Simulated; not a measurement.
# SbO5: from a guess to a relaxed structure, part 4 of 4

The task: take a trial cell of SbO5 to zero force and stress.

DFT PBE, scalar-relativistic, plane waves, PAW. The steps go on from the part before.

## Step 5: Final relaxation

The end of the coarse run is made exact in the group found at a tolerance of 0.06 Å and reduced to its primitive cell.

Input file input.yaml:

```yaml
crystal:
  lattice:
    - [0.0, 3.097205124, 3.097205124]
    - [3.097205124, 0.0, 3.097205124]
    - [3.097205124, 3.097205124, 0.0]
  atoms:
    - { symbol: Sb, position: [0.0, 0.0, 0.0] }
    - { symbol: O, position: [0.75, 0.75, 0.75] }
    - { symbol: O, position: [0.3733064183, 0.880080745, 0.3733064183] }
    - { symbol: O, position: [0.3733064183, 0.3733064183, 0.880080745] }
    - { symbol: O, position: [0.3733064183, 0.3733064183, 0.3733064183] }
    - { symbol: O, position: [0.880080745, 0.3733064183, 0.3733064183] }
basis:
  ecutwfc: 420
kpoints:
  mp_grid: { grid: [10, 10, 10] }
hamiltonian:
  xc: pbe
scf:
  occupations: { method: gaussian, width: 0.1 }
output:
  forces: true
  stress: true
  eigenvalues: true
relax:
  adjacent_minimum: "off"
  f_tol: 0.01
  max_steps: 80
  cell: { stress_tol: 0.05 }
```

The run is started by

```bash
$ dft run input.yaml --threads 1 --pin off --max-ram 2560MiB --backend cpu --events-out ev --progress --plain --runs-dir out
```

Standard output:

```text
Warning: RAYON_NUM_THREADS=1 ignored (pool sized by the plan → 1); use --threads N
Engine: dft, aarch64-unknown-linux-gnu
Pseudopotentials: kind: paw
Pseudopotential: Sb, paw, valence charge 15, recommended cutoff 420 eV (normal), Sb.paw
Pseudopotential: O, paw, valence charge 6, recommended cutoff 420 eV (normal), O.paw
Functional definition: PBE
  parameter kappa = 0.804
  parameter beta = 0.06672455060314922
  exchange = pbe_x(kappa = kappa, mu = beta*pi^2/3)
  correlation = pbe_c(beta = beta)
Crystal: 6 atoms, lattice volume = 59.421 Å³
Basis set: ecut = 420 eV, 1211 PW (Γ), exchange–correlation on 60×60×60 points (8 copies of the dense FFT grid, shifted against one another)
Bands: 29, of which v1, the nominal top of the filled ones, is band 23 counted from 1 (22 counted from 0)
Symmetry: 24 space group operations
Space group: F-43m (ITA 216), of the structure as read, at distance tolerance 3.9e-5 Å
k-points: 47 of 1000 (time reversal used)
Non-local potential: Sb, projectors of the file, l = 0: 2, l = 1: 2, l = 2: 2, l = 3: 2
Non-local potential: O, projectors of the file, l = 0: 2, l = 1: 2, l = 2: 1
PAW form: soft (Blöchl's): semilocal exchange-correlation on the pseudo side does not see the compensation charge
PAW one-centre angular grid: Sb, 590 points (default); XC on 64 Gauss nodes
PAW one-centre angular grid: O, 110 points (default); XC on 64 Gauss nodes
Initial density: superposition of atomic densities (neutral atoms: chi_scale 0, normalization atom), corrected by the library's trained network
Initial wavefunctions: pseudopotential atomic-orbital guess
Functional: x = pbe(κ = 0.804, μ = 0.2195149727645171), c = pbe(β = 0.06672455060314922)
SCF iter   1: F=—  HF=-9301.954819 eV  |F-HF|=—  |Δ(HF+E_count)|=         —  Δρ=4.09e-2  dr2=1.25e0  ethr=1.77e-3  ⟨swp⟩=6.6  Hψ=5978  notcnv=0
preconditioner: auto → Kerker (q_TF=auto, 2.605 Å⁻¹)  [metal: Δε(μ)=0.002 eV  Ē_g=14.647 eV  σ=0.100 eV  W_gap=0.01  n_scr=14 (ndim 8)  ℏωp=32.3 eV  f_vac=0.000  D(μ)=12.68/eV (n_scr^D=258)]
SCF iter   2: F=—  HF=-9301.909883 eV  |F-HF|=—  |Δ(HF+E_count)|=   4.49e-2  Δρ=1.86e-2  dr2=2.83e-1  ethr=1.77e-3  ⟨swp⟩=1.0  Hψ=1739  notcnv=0
SCF iter   3: F=—  HF=-9301.897123 eV  |F-HF|=—  |Δ(HF+E_count)|=   1.28e-2  Δρ=1.65e-3  dr2=1.46e-3  ethr=6.28e-4  ⟨swp⟩=1.0  Hψ=1309  notcnv=0  defer=10
SCF iter   4: F=—  HF=-9301.897039 eV  |F-HF|=—  |Δ(HF+E_count)|=   8.46e-5  Δρ=3.97e-4  dr2=1.29e-4  ethr=3.23e-6  ⟨swp⟩=2.2  Hψ=1859  notcnv=0  defer=13
SCF iter   5: F=—  HF=-9301.897000 eV  |F-HF|=—  |Δ(HF+E_count)|=   3.81e-5  Δρ=1.22e-4  dr2=1.53e-5  ethr=2.87e-7  ⟨swp⟩=3.0  Hψ=2493  notcnv=0  defer=13
SCF iter   6: F=—  HF=-9301.896993 eV  |F-HF|=—  |Δ(HF+E_count)|=   7.45e-6  Δρ=4.07e-5  dr2=1.18e-6  ethr=3.41e-8  ⟨swp⟩=2.1  Hψ=2184  notcnv=0  defer=13
SCF iter   7: F=-9301.896993 eV  HF=-9301.896993 eV  |F-HF|=5.23e-8  |Δ(HF+E_count)|=   1.64e-7  Δρ=1.06e-5  dr2=7.29e-8  ethr=2.22e-10  ⟨swp⟩=8.7  Hψ=5701  notcnv=0
SCF 1 converged in 7 iterations: F = -9301.896993 eV  dr2 = 7.29e-8
relax step   1: F+E_penalty+E_count = -9301.89699303 eV  Δ(F+E_penalty+E_count) = +0.000e0 eV  max|allowed force component| = 1.990e-2 eV/Å  Δτ_max = 0.0000 Å  P = -0.454 GPa  Ω = 59.421 Å³  (7 SCF iters, dr2 threshold 1.00e-7 eV, accepted)
Crystal: 6 atoms, lattice volume = 59.207 Å³
Basis set: ecut = 420 eV, 1139 PW (Γ), exchange–correlation on 60×60×60 points (8 copies of the dense FFT grid, shifted against one another)
Initial density: handed on by an earlier stage of this run
Initial wavefunctions: those handed on with the density
iter 1 solved again at ethr=3.11e-6 eV; its pass at ethr=3.10e-3 eV (dr2=1.40e-3 eV) is discarded
SCF iter   1: F=—  HF=-9301.898926 eV  |F-HF|=—  |Δ(HF+E_count)|=         —  Δρ=1.31e-3  dr2=1.39e-3  ethr=3.11e-6  ⟨swp⟩=1.0  Hψ=5482  notcnv=0
preconditioner: auto → Kerker (q_TF=auto, 2.606 Å⁻¹)  [metal: Δε(μ)=0.014 eV  Ē_g=14.649 eV  σ=0.100 eV  W_gap=0.08  n_scr=14 (ndim 8)  ℏωp=32.4 eV  f_vac=0.000  D(μ)=13.07/eV (n_scr^D=258)]
SCF iter   2: F=—  HF=-9301.898885 eV  |F-HF|=—  |Δ(HF+E_count)|=   4.14e-5  Δρ=6.93e-4  dr2=4.04e-4  ethr=3.09e-6  ⟨swp⟩=1.0  Hψ=1363  notcnv=0
SCF iter   3: F=—  HF=-9301.898859 eV  |F-HF|=—  |Δ(HF+E_count)|=   2.62e-5  Δρ=4.66e-5  dr2=1.78e-6  ethr=8.98e-7  ⟨swp⟩=1.0  Hψ=1363  notcnv=0
iter 4 did not close the SCF: its close was put off for the readings that it lacked (scf_convergence_deferred on its scf_iter line)
SCF iter   4: F=-9301.898859 eV  HF=-9301.898859 eV  |F-HF|=5.42e-8  |Δ(HF+E_count)|=   2.13e-7  Δρ=1.30e-5  dr2=1.19e-7  ethr=3.95e-9  ⟨swp⟩=2.5  Hψ=2473  notcnv=0
iter 5 did not close the SCF: its close was put off for the readings that it lacked (scf_convergence_deferred on its scf_iter line)
SCF iter   5: F=-9301.898859 eV  HF=-9301.898859 eV  |F-HF|=4.06e-9  |Δ(HF+E_count)|=   2.46e-8  Δρ=3.74e-6  dr2=9.36e-9  ethr=2.65e-10  ⟨swp⟩=2.2  Hψ=2225  notcnv=0
SCF iter   6: F=-9301.898859 eV  HF=-9301.898859 eV  |F-HF|=1.07e-10  |Δ(HF+E_count)|=  6.55e-11  Δρ=1.07e-6  dr2=6.38e-10  ethr=2.08e-11  ⟨swp⟩=1.4  Hψ=3947  notcnv=0
SCF 2 converged in 6 iterations: F = -9301.898859 eV  dr2 = 6.38e-10
relax step   2: F+E_penalty+E_count = -9301.89885857 eV  Δ(F+E_penalty+E_count) = -1.866e-3 eV  max|allowed force component| = 1.680e-2 eV/Å  Δτ_max = 0.0014 Å  P = +0.005 GPa  Ω = 59.207 Å³  energy of the carried Pulay correction = +1.390e-3 eV  (6 SCF iters, dr2 threshold 5.15e-7 eV, accepted)
Crystal: 6 atoms, lattice volume = 59.169 Å³
iter 1 solved again at ethr=1.18e-7 eV; its pass at ethr=3.10e-3 eV (dr2=5.31e-5 eV) is discarded
SCF iter   1: F=—  HF=-9301.899299 eV  |F-HF|=—  |Δ(HF+E_count)|=         —  Δρ=5.62e-4  dr2=5.27e-5  ethr=1.18e-7  ⟨swp⟩=1.0  Hψ=5482  notcnv=0
preconditioner: auto → Kerker (q_TF=auto, 2.607 Å⁻¹)  [metal: Δε(μ)=0.010 eV  Ē_g=14.650 eV  σ=0.100 eV  W_gap=0.06  n_scr=14 (ndim 8)  ℏωp=32.4 eV  f_vac=0.000  D(μ)=13.05/eV (n_scr^D=258)]
SCF iter   2: F=—  HF=-9301.899295 eV  |F-HF|=—  |Δ(HF+E_count)|=   3.28e-6  Δρ=3.01e-4  dr2=1.85e-5  ethr=1.17e-7  ⟨swp⟩=1.0  Hψ=1363  notcnv=0
SCF iter   3: F=—  HF=-9301.899293 eV  |F-HF|=—  |Δ(HF+E_count)|=   1.98e-6  Δρ=2.46e-5  dr2=5.61e-7  ethr=4.11e-8  ⟨swp⟩=2.0  Hψ=1529  notcnv=0
SCF iter   4: F=—  HF=-9301.899293 eV  |F-HF|=—  |Δ(HF+E_count)|=   2.31e-7  Δρ=8.40e-6  dr2=3.70e-8  ethr=1.25e-9  ⟨swp⟩=2.3  Hψ=1881  notcnv=0
iter 5 did not close the SCF: its close was put off for the readings that it lacked (scf_convergence_deferred on its scf_iter line)
SCF iter   5: F=-9301.899293 eV  HF=-9301.899293 eV  |F-HF|=9.06e-10  |Δ(HF+E_count)|=   1.48e-9  Δρ=1.83e-6  dr2=1.82e-9  ethr=8.21e-11  ⟨swp⟩=2.9  Hψ=2740  notcnv=0
SCF iter   6: F=-9301.899293 eV  HF=-9301.899293 eV  |F-HF|=2.73e-11  |Δ(HF+E_count)|=  1.64e-11  Δρ=5.15e-7  dr2=1.11e-10  ethr=4.05e-12  ⟨swp⟩=2.0  Hψ=4030  notcnv=0
SCF 3 converged in 6 iterations: F = -9301.899293 eV  dr2 = 1.11e-10
relax step   3: F+E_penalty+E_count = -9301.89929315 eV  Δ(F+E_penalty+E_count) = -4.346e-4 eV  max|allowed force component| = 1.108e-2 eV/Å  Δτ_max = 0.0021 Å  P = +0.081 GPa  Ω = 59.169 Å³  energy of the carried Pulay correction = +1.637e-3 eV  (6 SCF iters, dr2 threshold 1.76e-8 eV, accepted)
Crystal: 6 atoms, lattice volume = 59.201 Å³
iter 1 solved again at ethr=4.30e-7 eV; its pass at ethr=3.10e-3 eV (dr2=1.93e-4 eV) is discarded
SCF iter   1: F=—  HF=-9301.899247 eV  |F-HF|=—  |Δ(HF+E_count)|=         —  Δρ=1.06e-3  dr2=1.93e-4  ethr=4.30e-7  ⟨swp⟩=1.0  Hψ=5482  notcnv=0
preconditioner: auto → Kerker (q_TF=auto, 2.606 Å⁻¹)  [metal: Δε(μ)=0.006 eV  Ē_g=14.646 eV  σ=0.100 eV  W_gap=0.03  n_scr=14 (ndim 8)  ℏωp=32.4 eV  f_vac=0.000  D(μ)=13.04/eV (n_scr^D=258)]
SCF iter   2: F=—  HF=-9301.899252 eV  |F-HF|=—  |Δ(HF+E_count)|=   4.78e-6  Δρ=5.64e-4  dr2=6.41e-5  ethr=4.30e-7  ⟨swp⟩=1.0  Hψ=1363  notcnv=0
SCF iter   3: F=—  HF=-9301.899245 eV  |F-HF|=—  |Δ(HF+E_count)|=   6.92e-6  Δρ=4.35e-5  dr2=1.64e-6  ethr=1.42e-7  ⟨swp⟩=1.6  Hψ=1391  notcnv=0
SCF iter   4: F=—  HF=-9301.899244 eV  |F-HF|=—  |Δ(HF+E_count)|=   8.18e-7  Δρ=1.49e-5  dr2=1.45e-7  ethr=3.65e-9  ⟨swp⟩=2.3  Hψ=1838  notcnv=0
iter 5 did not close the SCF: its close was put off for the readings that it lacked (scf_convergence_deferred on its scf_iter line)
SCF iter   5: F=-9301.899244 eV  HF=-9301.899244 eV  |F-HF|=1.94e-9  |Δ(HF+E_count)|=   1.42e-8  Δρ=3.23e-6  dr2=5.18e-9  ethr=3.22e-10  ⟨swp⟩=2.2  Hψ=1965  notcnv=0
SCF iter   6: F=-9301.899244 eV  HF=-9301.899244 eV  |F-HF|=2.73e-11  |Δ(HF+E_count)|=  2.60e-10  Δρ=8.25e-7  dr2=3.43e-10  ethr=1.15e-11  ⟨swp⟩=1.8  Hψ=4472  notcnv=0
SCF 4 converged in 6 iterations: F = -9301.899244 eV  dr2 = 3.43e-10
relax step   4: F+E_penalty+E_count = -9301.89924447 eV  Δ(F+E_penalty+E_count) = +4.868e-5 eV  max|allowed force component| = 6.817e-4 eV/Å  Δτ_max = 0.0038 Å  P = +0.003 GPa  Ω = 59.201 Å³  energy of the carried Pulay correction = +1.426e-3 eV  (6 SCF iters, dr2 threshold 1.64e-8 eV, accepted)
Initial wavefunctions: pseudopotential atomic-orbital guess (no wavefunctions were taken with the density)
iter 1 solved again at ethr=7.54e-8 eV; its pass at ethr=3.10e-3 eV (dr2=3.39e-5 eV) is discarded
SCF iter   1: F=—  HF=-9301.897798 eV  |F-HF|=—  |Δ(HF+E_count)|=         —  Δρ=4.11e-5  dr2=1.91e-7  ethr=7.54e-8  ⟨swp⟩=3.0  Hψ=9218  notcnv=0
preconditioner: auto → Kerker (q_TF=auto, 2.606 Å⁻¹)  [metal: Δε(μ)=0.006 eV  Ē_g=14.646 eV  σ=0.100 eV  W_gap=0.03  n_scr=14 (ndim 8)  ℏωp=32.4 eV  f_vac=0.000  D(μ)=13.03/eV (n_scr^D=258)]
SCF iter   2: F=—  HF=-9301.897793 eV  |F-HF|=—  |Δ(HF+E_count)|=   5.70e-6  Δρ=1.99e-5  dr2=3.82e-8  ethr=4.24e-10  ⟨swp⟩=2.2  Hψ=2260  notcnv=0
SCF iter   3: F=—  HF=-9301.897793 eV  |F-HF|=—  |Δ(HF+E_count)|=   6.06e-8  Δρ=3.82e-6  dr2=2.04e-9  ethr=8.50e-11  ⟨swp⟩=2.0  Hψ=2102  notcnv=0
iter 4 did not close the SCF: its close was put off for the readings that it lacked (scf_convergence_deferred on its scf_iter line)
SCF iter   4: F=-9301.897793 eV  HF=-9301.897793 eV  |F-HF|=2.36e-11  |Δ(HF+E_count)|=   2.45e-9  Δρ=3.18e-7  dr2=5.04e-11  ethr=4.53e-12  ⟨swp⟩=2.8  Hψ=2297  notcnv=0
iter 5 did not close the SCF: its close was put off for the readings that it lacked (scf_convergence_deferred on its scf_iter line)
SCF iter   5: F=-9301.897793 eV  HF=-9301.897793 eV  |F-HF|=7.28e-12  |Δ(HF+E_count)|=  5.46e-12  Δρ=1.35e-7  dr2=1.15e-11  ethr=1.00e-12  ⟨swp⟩=1.0  Hψ=1363  notcnv=0
iter 6 did not close the SCF: its close was put off for the readings that it lacked (scf_convergence_deferred on its scf_iter line)
SCF iter   6: F=-9301.897793 eV  HF=-9301.897793 eV  |F-HF|=7.28e-12  |Δ(HF+E_count)|=    0.00e0  Δρ=3.06e-8  dr2=6.95e-13  ethr=1.00e-12  ⟨swp⟩=1.0  Hψ=1363  notcnv=0
iter 7 did not close the SCF: its close was put off for the readings that it lacked (scf_convergence_deferred on its scf_iter line)
SCF iter   7: F=-9301.897793 eV  HF=-9301.897793 eV  |F-HF|=3.64e-12  |Δ(HF+E_count)|=    0.00e0  Δρ=4.59e-9  dr2=9.38e-15  ethr=1.00e-12  ⟨swp⟩=1.0  Hψ=1363  notcnv=0
SCF iter   8: F=-9301.897793 eV  HF=-9301.897793 eV  |F-HF|=1.82e-12  |Δ(HF+E_count)|=  1.82e-12  Δρ=1.07e-9  dr2=6.55e-16  ethr=1.00e-12  ⟨swp⟩=1.0  Hψ=2914  notcnv=0
SCF 5 converged in 8 iterations: F = -9301.897793 eV  dr2 = 6.55e-16
relax step   5: F+E_penalty+E_count = -9301.89779262 eV  Δ(F+E_penalty+E_count) = +1.452e-3 eV  max|allowed force component| = 6.861e-4 eV/Å  Δτ_max = 0.0000 Å  P = -0.042 GPa  Ω = 59.201 Å³  stress off target by 4.17e-2 GPa  SCF on the basis re-selected at this cell (its energy is not comparable with the rows above)  (8 SCF iters)
basis re-selected at this cell: Δ(F+E_penalty+E_count) = +1.452e-3 eV, ΔP = -0.044 GPa vs the last step (what re-selecting the basis moved, of the pressure what is left beyond the Pulay correction that the steps carried, after the strain that the cell walked since its last selection, with what the two solves' SCF thresholds leave and, on support functions, any second-order correction that the steps lacked; it is no measure of the basis error at this ecutwfc). This SCF's stress stands 4.17e-2 GPa from its target on what of the cell is left free (relax.cell.stress_tol is 5.00e-2 GPa) and its largest allowed force component is 6.86e-4 eV/Å (relax.f_tol is 1.00e-2 eV/Å): within both
SCF converged after 8 iterations
Free energy (F): -9301.897793 eV
Harris-Foulkes:  -9301.897793 eV  (|F-HF|=1.82e-12)
Internal energy: -9301.832622 eV  (E = F + TS)
E sigma→0 (E₀):  -9301.865207 eV
Entropy (-TS):   -0.065170 eV (-10.862 meV/atom)
Fermi energy:    8.667762 eV
--- Per-component energies (eV) ---
  E_band       = -144.055792
  E_kinetic    = 1052.471336
  E_local      = -2425.632811  (includes V_loc(G=0)·N_el)
  E_nonlocal   = 603.451231
  E_hartree    = 919.400418
  E_xc         = -498.754804
  E_vxc        = -555.438123  (∫ρ·V_xc dr)
  E_paw        = -5354.156455  (= ΣΔE_a)
  E_vpaw       = -657.719146  (= ΣTr[D̂ρ^β])
  E_aug_tail   = 0.010885  (compensation charges beyond the density's cutoff)
  E_ewald      = -3598.622421
  E_smearing   = -0.065170  (= −TS)
  E_closure    = 0.000000  (closes the sum)
  Σ components = -9301.897793   (vs F -9301.897793, Δ=0.00e0)
--- Forces (eV/Å), atoms counted from 1 ---
  atom   1  Sb    -0.00000000     0.00000000     0.00000000
  atom   2  O     -0.00000000     0.00000000     0.00000000
  atom   3  O     -0.00068613     0.00068613    -0.00068613
  atom   4  O     -0.00068613    -0.00068613     0.00068613
  atom   5  O      0.00068613     0.00068613     0.00068613
  atom   6  O      0.00068613    -0.00068613    -0.00068613
  max |Σ_I F_I| component: 3.77e-17 eV/Å
--- Stress (GPa, compression-positive) ---
       -0.041737       0.000000       0.000000
        0.000000      -0.041737       0.000000
        0.000000      -0.000000      -0.041737
  P = ⅓ Tr σ = -0.0417 GPa (-0.417 kbar)
--- Band table (eV; the first three rows and the last of 47) ---
  k-point 0: bands = ["-20.2813", "-20.2813", "-20.2813", "-20.2792", "-20.2792", "-11.7404", "-7.4923", "-7.4923", "-7.4923", "-6.9290", "1.4258", "3.1824", "3.1824", "3.1824", "3.2442", "5.1310", "5.1310", "7.1267", "7.1267", "7.1267", "9.0364", "9.0364", "9.0364", "9.8027", "9.8027", "9.8027", "13.9134", "13.9134", "13.9134"]
  k-point 1: bands = ["-20.2814", "-20.2811", "-20.2811", "-20.2792", "-20.2792", "-11.6739", "-7.6226", "-7.4981", "-7.4981", "-6.9359", "1.4924", "2.5862", "3.2397", "3.2397", "3.8725", "5.0117", "5.0117", "7.3105", "7.3105", "7.3972", "8.9206", "8.9206", "9.0392", "9.6499", "9.7888", "9.7888", "13.7073", "13.9480", "13.9480"]
  k-point 2: bands = ["-20.2818", "-20.2813", "-20.2813", "-20.2784", "-20.2784", "-11.4805", "-7.9810", "-7.5130", "-7.5130", "-6.9479", "1.3942", "2.3718", "3.3560", "3.3560", "4.5855", "4.8598", "4.8598", "7.6798", "7.6798", "7.8904", "8.5713", "8.5713", "9.0472", "9.3173", "9.7890", "9.7890", "13.2458", "14.0562", "14.0562"]
  k-point 46: bands = ["-20.2847", "-20.2832", "-20.2786", "-20.2779", "-20.2739", "-9.9551", "-9.5584", "-8.0240", "-7.7537", "-6.9301", "-0.1429", "3.7586", "3.9140", "4.5554", "5.7011", "5.7465", "6.0937", "6.2902", "7.6502", "7.8739", "8.0648", "8.4698", "8.6975", "8.7010", "9.3144", "9.3490", "13.4885", "14.3484", "14.5716"]
--- Relaxed structure (4 steps of the walk, 4 accepted, 1 SCFs on fresh bases) ---
  F+E_penalty+E_count = -9301.89779262 eV   max|allowed force component| = 6.861e-4 eV/Å   (the final SCF, on the basis selected at the relaxed cell)
  cell:  # Å, volume = 59.2014 Å³
    - [-5.300476969440207e-33, 3.0933855216124266, 3.0933855216124266]
    - [3.0933855216124266, -3.419719866793461e-33, 3.0933855216124266]
    - [3.0933855216124266, 3.0933855216124266, -4.43720189202307e-33]
  atoms:
    - { symbol: Sb, position: [2.3158817867376878e-17, 2.311214343546904e-17, 2.313548065142296e-17] }
    - { symbol: O, position: [0.7499999999999999, 0.7499999999999999, 0.7499999999999999] }
    - { symbol: O, position: [0.3739812573890674, 0.8780562278327976, 0.3739812573890674] }
    - { symbol: O, position: [0.3739812573890674, 0.3739812573890674, 0.8780562278327976] }
    - { symbol: O, position: [0.3739812573890674, 0.3739812573890674, 0.3739812573890674] }
    - { symbol: O, position: [0.8780562278327976, 0.3739812573890674, 0.3739812573890674] }
```

It took 41 s on 1 thread of Arm Neoverse V1, shared host; peak memory 0.38 GiB.

Relaxation path:

```csv
step,E - E(step 1) (eV/cell),largest force component (eV/Å),pressure (GPa),volume (Å³)
1,0.0000,0.0199,-0.45,59.42
2,-0.0019,0.0168,0.00,59.21
3,-0.0023,0.0111,0.08,59.17
4,-0.0023,0.0007,0.00,59.20
5,-0.0008,0.0007,-0.04,59.20
```

Step 1 is the start. Step 5 repeats the geometry before it on a plane-wave basis chosen anew for that cell, so its energy need not be comparable with the rows above.

Lengths and angles in the start's conventional setting:

|  | before | after | change |
| --- | --- | --- | --- |
| a (Å) | 6.194 | 6.187 | -0.1 % |
| b (Å) | 6.194 | 6.187 | -0.1 % |
| c (Å) | 6.194 | 6.187 | -0.1 % |
| volume (Å³/atom) | 9.90 | 9.87 | -0.4 % |
| shortest distance (Å) | 2.160 | 2.170 | +0.4 % |
| space group (0.01 Å) | F-43m | F-43m | same |

The run keeps the 24 symmetry operations of the start, so it could not have lowered the symmetry.

## Step 6: Results

This closing draws on all 4 parts. Changes of volume or cell count from the first structure of part 1.

```
                                                              quantity                                                                      value
                                symmetry at the end (tolerance 0.05 Å)                                                space group F-43m (No. 216)
                                                     conventional cell  a = 6.187 Å, b = 6.187 Å, c = 6.187 Å, α = 90.00°, β = 90.00°, γ = 90.00°
                                                                volume                                                               9.87 Å³/atom
energy over the elements (uncorrected; H, N, O, F and Cl as molecules)                                                              +1.24 eV/atom
                                                       gap on the mesh                                                               none (metal)
```

**Reading.** The space group F-43m (No. 216) is kept, and the volume per atom shrinks by 19.4 % from the first guess. The formation energy is positive, so the separate elements lie lower. No finished test with a distortion of lower symmetry is shown, so the end may be a saddle point. Spin-orbit coupling is left out for Sb. Spin polarisation is off in the runs that give these values; a magnetic solution could lie lower.
